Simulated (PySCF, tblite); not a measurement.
# CHBCl6Ge: geometry, infrared bands and NMR shifts

What infrared bands and NMR shifts should CHBCl6Ge (`Cl[B](Cl)[Ge@H]([Cl])[C](Cl)(Cl)Cl`) show?

Computed with tblite 0.8.0 and PySCF 2.14.0, with density-fitted response routines of our own, on a single molecule in the gas phase. Atoms are numbered from 0 throughout.

**1. Starting geometry**

10 atoms, charge 0, multiplicity 1; geometry from: force field or distance geometry start.

Bonds of the start (Å): Cl0–B1 1.84, B1–Cl2 1.86, B1–Ge3 2.02, Ge3–Cl4 2.18, Ge3–C5 1.95, C5–Cl6 1.77, C5–Cl7 1.77, C5–Cl8 1.78, Ge3–H9 1.53.

**2. Optimising the geometry with GFN2-xTB**

Job settings and geometry (Å):

```
{"job": {"kind": "relax", "xc": "GFN2-xTB", "basis": "xTB"}, "charge": 0, "multiplicity": 1}
Cl     2.890300    -0.192100    -1.657300
B      1.743200    -0.503400    -0.249700
Cl     2.034700    -1.970100     0.854600
Ge     0.210000     0.758400     0.111300
Cl     0.416800     1.585100     2.114100
C     -1.497400    -0.182300    -0.035500
Cl    -1.606200    -1.437000     1.214900
Cl    -2.814800     0.985300     0.182900
Cl    -1.613000    -0.934900    -1.639200
H      0.245200     1.895600    -0.918700
```

Started as:

```console
OMP_NUM_THREADS=1 python probes_run.py task.json out
```

The driver reads the jobs from task.json and runs them one after another.

The log of the run:

```text
step      E/eV     max force
  0    -903.31818    2.513
  1    -903.58668    1.834
  2    -903.81276    0.925
  3    -903.83937    0.430
  4    -903.84822    0.277
  5    -903.86142    0.201
  6    -903.86371    0.191
  7    -903.87123    0.135
  8    -903.87266    0.136
  9    -903.87704    0.112
 10    -903.87857    0.096
 11    -903.87924    0.057
 12    -903.87949    0.049
 13    -903.87970    0.032
 14    -903.87989    0.048
 15    -903.88009    0.055
 16    -903.88026    0.042
 17    -903.88038    0.026
 18    -903.88046    0.024
 19    -903.88053    0.040
 20    -903.88065    0.055
 21    -903.88079    0.061
 22    -903.88093    0.049
 23    -903.88101    0.027
 24    -903.88105    0.019
 25    -903.88107    0.019
 26    -903.88110    0.015
 27    -903.88112    0.017
 28    -903.88114    0.014
 29    -903.88116    0.009
```

Step by step:

```
step  energy from step 0 (eV)  largest force (eV/Å)
   0                   0.0000                2.5134
   1                  -0.2685                1.8342
   2                  -0.4946                0.9248
   3                  -0.5212                0.4299
   4                  -0.5300                0.2771
   5                  -0.5432                0.2009
   6                  -0.5455                0.1907
   7                  -0.5530                0.1354
   8                  -0.5545                0.1356
   9                  -0.5589                0.1118
  10                  -0.5604                0.0959
  11                  -0.5611                0.0574
  12                  -0.5613                0.0494
  13                  -0.5615                0.0324
  14                  -0.5617                0.0481
  15                  -0.5619                0.0553
  16                  -0.5621                0.0420
  17                  -0.5622                0.0262
  18                  -0.5623                0.0242
  19                  -0.5624                0.0395
  20                  -0.5625                0.0546
  21                  -0.5626                0.0610
  22                  -0.5628                0.0489
  23                  -0.5628                0.0273
  24                  -0.5629                0.0186
  25                  -0.5629                0.0190
  26                  -0.5629                0.0148
  27                  -0.5629                0.0166
  28                  -0.5630                0.0141
  29                  -0.5630                0.0095
```

Distances of close pairs at the start and the end, largest changes first:

```
   bond  before (Å)  after (Å)  change (Å)
 B1–Cl2       1.859      1.692      -0.167
 Cl0–B1       1.842      1.694      -0.148
 Ge3–C5       1.955      2.044      +0.089
Ge3–Cl4       2.177      2.108      -0.069
 B1–Ge3       2.018      2.081      +0.063
 C5–Cl7       1.774      1.760      -0.014
 C5–Cl6       1.775      1.763      -0.012
 Ge3–H9       1.535      1.524      -0.011
```

The final coordinates are the input of the step that follows.

**3. Vibrational analysis with GFN2-xTB**

Job settings and geometry (Å):

```
{"job": {"kind": "ir", "xc": "GFN2-xTB", "basis": "xTB"}, "charge": 0, "multiplicity": 1}
Cl     2.881042    -0.298385    -1.576881
B      1.853643    -0.566054    -0.257021
Cl     2.043870    -1.909054     0.753987
Ge     0.309059     0.779462     0.109916
Cl     0.339074     1.590106     2.055555
C     -1.498286    -0.166324    -0.013838
Cl    -1.617369    -1.430856     1.209065
Cl    -2.820942     0.976789     0.185499
Cl    -1.610148    -0.903495    -1.618827
H      0.128940     1.932465    -0.869981
```

The log of the run:

```text
mode    cm-1     km/mol
  1       7.7      0.02
  2      21.3      0.09
  3      38.7      0.14
  4      57.5      1.40
  5      74.6      0.89
  6      99.1      0.38
  7     130.0      0.91
  8     155.7      2.30
  9     199.3      9.88
 10     207.6     17.93
 11     244.0      1.09
 12     245.9      2.64
 13     334.3      6.36
 14     345.7      0.11
 15     377.3     21.13
 16     386.8      0.42
 17     599.1     58.52
 18     626.2    142.86
 19     651.3      2.15
 20     688.4     42.74
 21     732.1     42.70
 22     742.8      8.44
 23     796.7     42.41
 24    1837.3    276.57
```

Which atoms move in the most intense modes:

```
cm⁻¹  km/mol                         atoms
 208    17.9  Ge3 52 %, Cl6 16 %, Cl7 14 %
 377    21.1            Cl4 58 %, Ge3 34 %
 599    58.5              H9 63 %, C5 24 %
 626   142.9                       H9 93 %
 688    42.7              C5 59 %, H9 29 %
 732    42.7              C5 71 %, B1 13 %
 797    42.4                       B1 83 %
1837   276.6                       H9 99 %
```

**4. NMR shieldings: PBE0/pcSseg-1**

Same as in step 3 but for these lines:

```diff
@@ -1,2 +1,2 @@
-{"job": {"kind": "ir", "xc": "GFN2-xTB", "basis": "xTB"}, "charge": 0, "multiplicity": 1}
+{"job": {"kind": "nmr", "xc": "PBE0", "basis": "pcSseg-1"}, "charge": 0, "multiplicity": 1}
 Cl     2.881042    -0.298385    -1.576881
```

Method: GIAO PBE0/pcSseg-1 NMR shielding, non-relativistic, gas phase.

The log of the run:

```text
coarse grid: 58144 points
cycle   1  E = -4900.1355430575  dE =  6.447e-01  |g| = 1.042e+00  |ddm| = 3.516e+00
cycle   2  E = -4899.8582774010  dE =  2.773e-01  |g| = 1.511e+00  |ddm| = 1.894e+00
cycle   3  E = -4900.2618668895  dE = -4.036e-01  |g| = 2.604e-01  |ddm| = 1.431e+00
cycle   4  E = -4900.2758594809  dE = -1.399e-02  |g| = 9.411e-02  |ddm| = 2.934e-01
cycle   5  E = -4900.2774357104  dE = -1.576e-03  |g| = 1.940e-02  |ddm| = 8.331e-02
cycle   6  E = -4900.2775339737  dE = -9.826e-05  |g| = 5.007e-03  |ddm| = 2.540e-02
cycle   7  E = -4900.2775397485  dE = -5.775e-06  |g| = 1.569e-03  |ddm| = 6.008e-03
final grid: 111304 points
cycle   8  E = -4900.2775321277  dE =  2.835e-07  |g| = 1.947e-03  |ddm| = 3.919e-03
cycle   9  E = -4900.2775313278  dE =  8.000e-07  |g| = 2.660e-03  |ddm| = 4.585e-03
cycle  10  E = -4900.2775330762  dE = -1.748e-06  |g| = 2.494e-04  |ddm| = 2.577e-03
cycle  11  E = -4900.2775330905  dE = -1.438e-08  |g| = 6.032e-05  |ddm| = 2.616e-04
cycle  12  E = -4900.2775330912  dE = -7.140e-10  |g| = 9.220e-06  |ddm| = 5.542e-05
converged SCF energy = -4900.2775330912

GIAO shielding tensors (ppm)
atom      isotropic    diamagn.    paramagn.     s11        s22        s33       span
  0 Cl     553.033    1145.615    -592.582    169.810    594.960    894.330    724.520
  1 B       33.834     188.876    -155.042     -8.895     16.016     94.380    103.276
  2 Cl     556.634    1145.895    -589.261    187.264    570.338    912.300    725.036
  3 Ge    1373.679    2752.079   -1378.399   1324.896   1382.205   1413.937     89.041
  4 Cl     969.547    1147.093    -177.547    857.440   1003.390   1047.810    190.370
  5 C       73.855     244.542    -170.686     57.453     79.831     84.282     26.828
  6 Cl     529.964    1144.910    -614.946    196.733    473.833    919.326    722.593
  7 Cl     511.317    1144.748    -633.431    182.548    432.210    919.193    736.644
  8 Cl     530.304    1145.096    -614.792    187.098    473.137    930.675    743.578
  9 H       26.134      26.281      -0.146     20.552     20.904     36.947     16.395
```

It took 2 min on 1 thread of Arm Neoverse N1, shared host; peak memory 1.1 GiB.

Shifts follow as δ = σ(reference) − σ, with reference shieldings (ppm) from runs at the same level and on the same kind of geometry: 1H TMS 31.72, 13C TMS 186.9, 11B BF3·OEt2 100.1, 73Ge GeMe4 1331, 35Cl HCl 950. The references are single molecules in the gas phase. Atoms listed in one row are averaged.

```
        atoms                                         environment  σ (ppm)  δ (ppm)
           C5  fully substituted sp3 carbon bonded to 3 Cl and Ge     73.9    113.1
           H9          hydrogen on a germanium bonded to C, B, Cl    26.13     5.58
Cl6, Cl7, Cl8                                chlorine bonded to C      524      426
     Cl0, Cl2                                chlorine bonded to B      555      395
          Cl4                               chlorine bonded to Ge      970      -20
           B1                            boron bonded to 2 Cl, Ge     33.8     66.2
          Ge3                     germanium bonded to C, B, Cl, H     1374      -43
```

Charges from the same density, by scheme (e):

```
        atoms  Mulliken    IAO  Hirshfeld  ESP fit
     Cl0, Cl2     -0.10   0.03      -0.01    -0.02
           B1      0.26  -0.12       0.08     0.13
          Ge3      0.58   0.69       0.26     0.30
          Cl4     -0.29  -0.28      -0.14    -0.13
           C5     -0.57  -0.23       0.00    -0.64
Cl6, Cl7, Cl8      0.05  -0.02      -0.04     0.12
```

Mayer bond orders: Cl0–B1 1.21, B1–Cl2 1.24, B1–Ge3 0.88, Ge3–Cl4 1.01, Ge3–C5 0.64, C5–Cl6 1.02, C5–Cl7 1.03, C5–Cl8 0.99.

The fields below are evaluated on a grid from the run's orbitals.

Frontier orbitals at PBE0/pcSseg-1, with the share of their density that lies nearest to each atom:

```
orbital  energy (eV)                                                      lies on
   HOMO        -8.27  C5 17 %; Cl6, Cl7 about 16 % each; Cl4, Cl8 about 11 % each
   LUMO        -2.85                  B1 52 %; Cl0, Cl2 about 12 % each; Ge3 10 %
```

ELF in a plane through or near 4 of the atoms.

Values, 10 rows by 14 columns:
```
0.00 0.00 0.00 0.00 0.00 0.00 0.00 0.00 0.00 0.00 0.00 0.00 0.00 0.00
0.00 0.00 0.00 0.00 0.00 0.00 0.00 0.00 0.00 0.00 0.00 0.00 0.00 0.00
0.00 0.00 0.00 0.00 0.00 0.02 0.10 0.13 0.03 0.00 0.09 0.03 0.00 0.00
0.00 0.00 0.16 0.19 0.04 0.19 0.19 0.20 0.16 0.12 0.82 0.48 0.06 0.00
0.00 0.10 0.50 0.53 0.40 0.88 0.52 0.68 0.44 0.37 0.38 0.79 0.31 0.01
0.00 0.10 0.29 0.32 0.10 0.24 0.63 0.46 0.71 0.57 0.73 0.91 0.57 0.01
0.00 0.00 0.02 0.09 0.62 0.46 0.04 0.06 0.51 0.55 0.07 0.29 0.17 0.00
0.00 0.00 0.04 0.37 0.60 0.38 0.01 0.05 0.25 0.35 0.08 0.00 0.00 0.00
0.00 0.00 0.00 0.05 0.14 0.05 0.00 0.01 0.09 0.12 0.03 0.00 0.00 0.00
0.00 0.00 0.00 0.00 0.00 0.00 0.00 0.00 0.00 0.00 0.00 0.00 0.00 0.00
```
The map spans 11.3 Å across and 8.9 Å up, centred on the molecule. Atoms in the plane (x, y in Å): B1 (-1.9, -0.2), Ge3 (-0.1, 0.8), C5 (1.4, -0.5), Cl7 (3.0, 0.4).

On the surface of density 0.002 e/bohr³ the electrostatic potential runs from -0.48 V near Cl4 to 1.72 V near B1.

**5. What came out**

| quantity | value |
| --- | --- |
| strongest single infrared mode (GFN2-xTB) | 1837 cm⁻¹, 277 km/mol |
| zero-point energy (GFN2-xTB) | 13.7 kcal/mol |
| 13C shifts against TMS (PBE0/pcSseg-1) | 113.1 ppm |
| 1H shifts against TMS (PBE0/pcSseg-1) | 5.58 ppm |
| 35Cl shifts against HCl (PBE0/pcSseg-1, means over atoms taken as alike) | 426, 395, -20 ppm |
| 11B shifts against BF3·OEt2 (PBE0/pcSseg-1) | 66.2 ppm |
| 73Ge shifts against GeMe4 (PBE0/pcSseg-1) | -43 ppm |
| surface potential, least and greatest | -0.48 V and 1.72 V |

**Reading.** Relaxing lowered the energy by 0.563 eV in 29 steps; the close pair that moved most is B1–Cl2, from 1.859 to 1.692 Å. All 24 modes are real, so the xTB geometry is a minimum. The strongest single mode, at 1837 cm⁻¹, moves mainly H9. Unscaled tight-binding wavenumbers are off by several per cent, some by more. Its intensities can rank the bands wrongly. C5 stands next to heavy halogen, whose spin-orbit shielding this run leaves out, so the computed shift lies too far downfield, most of all for carbon beside Br or I. By nearest atom (PBE0/pcSseg-1), the HOMO sits on C5 17 %; Cl6, Cl7 about 16 % each and the LUMO on B1 52 %; Cl0, Cl2 about 12 % each. Spin-orbit coupling is left out, which matters for shieldings and couplings at and beside the heavy atoms.
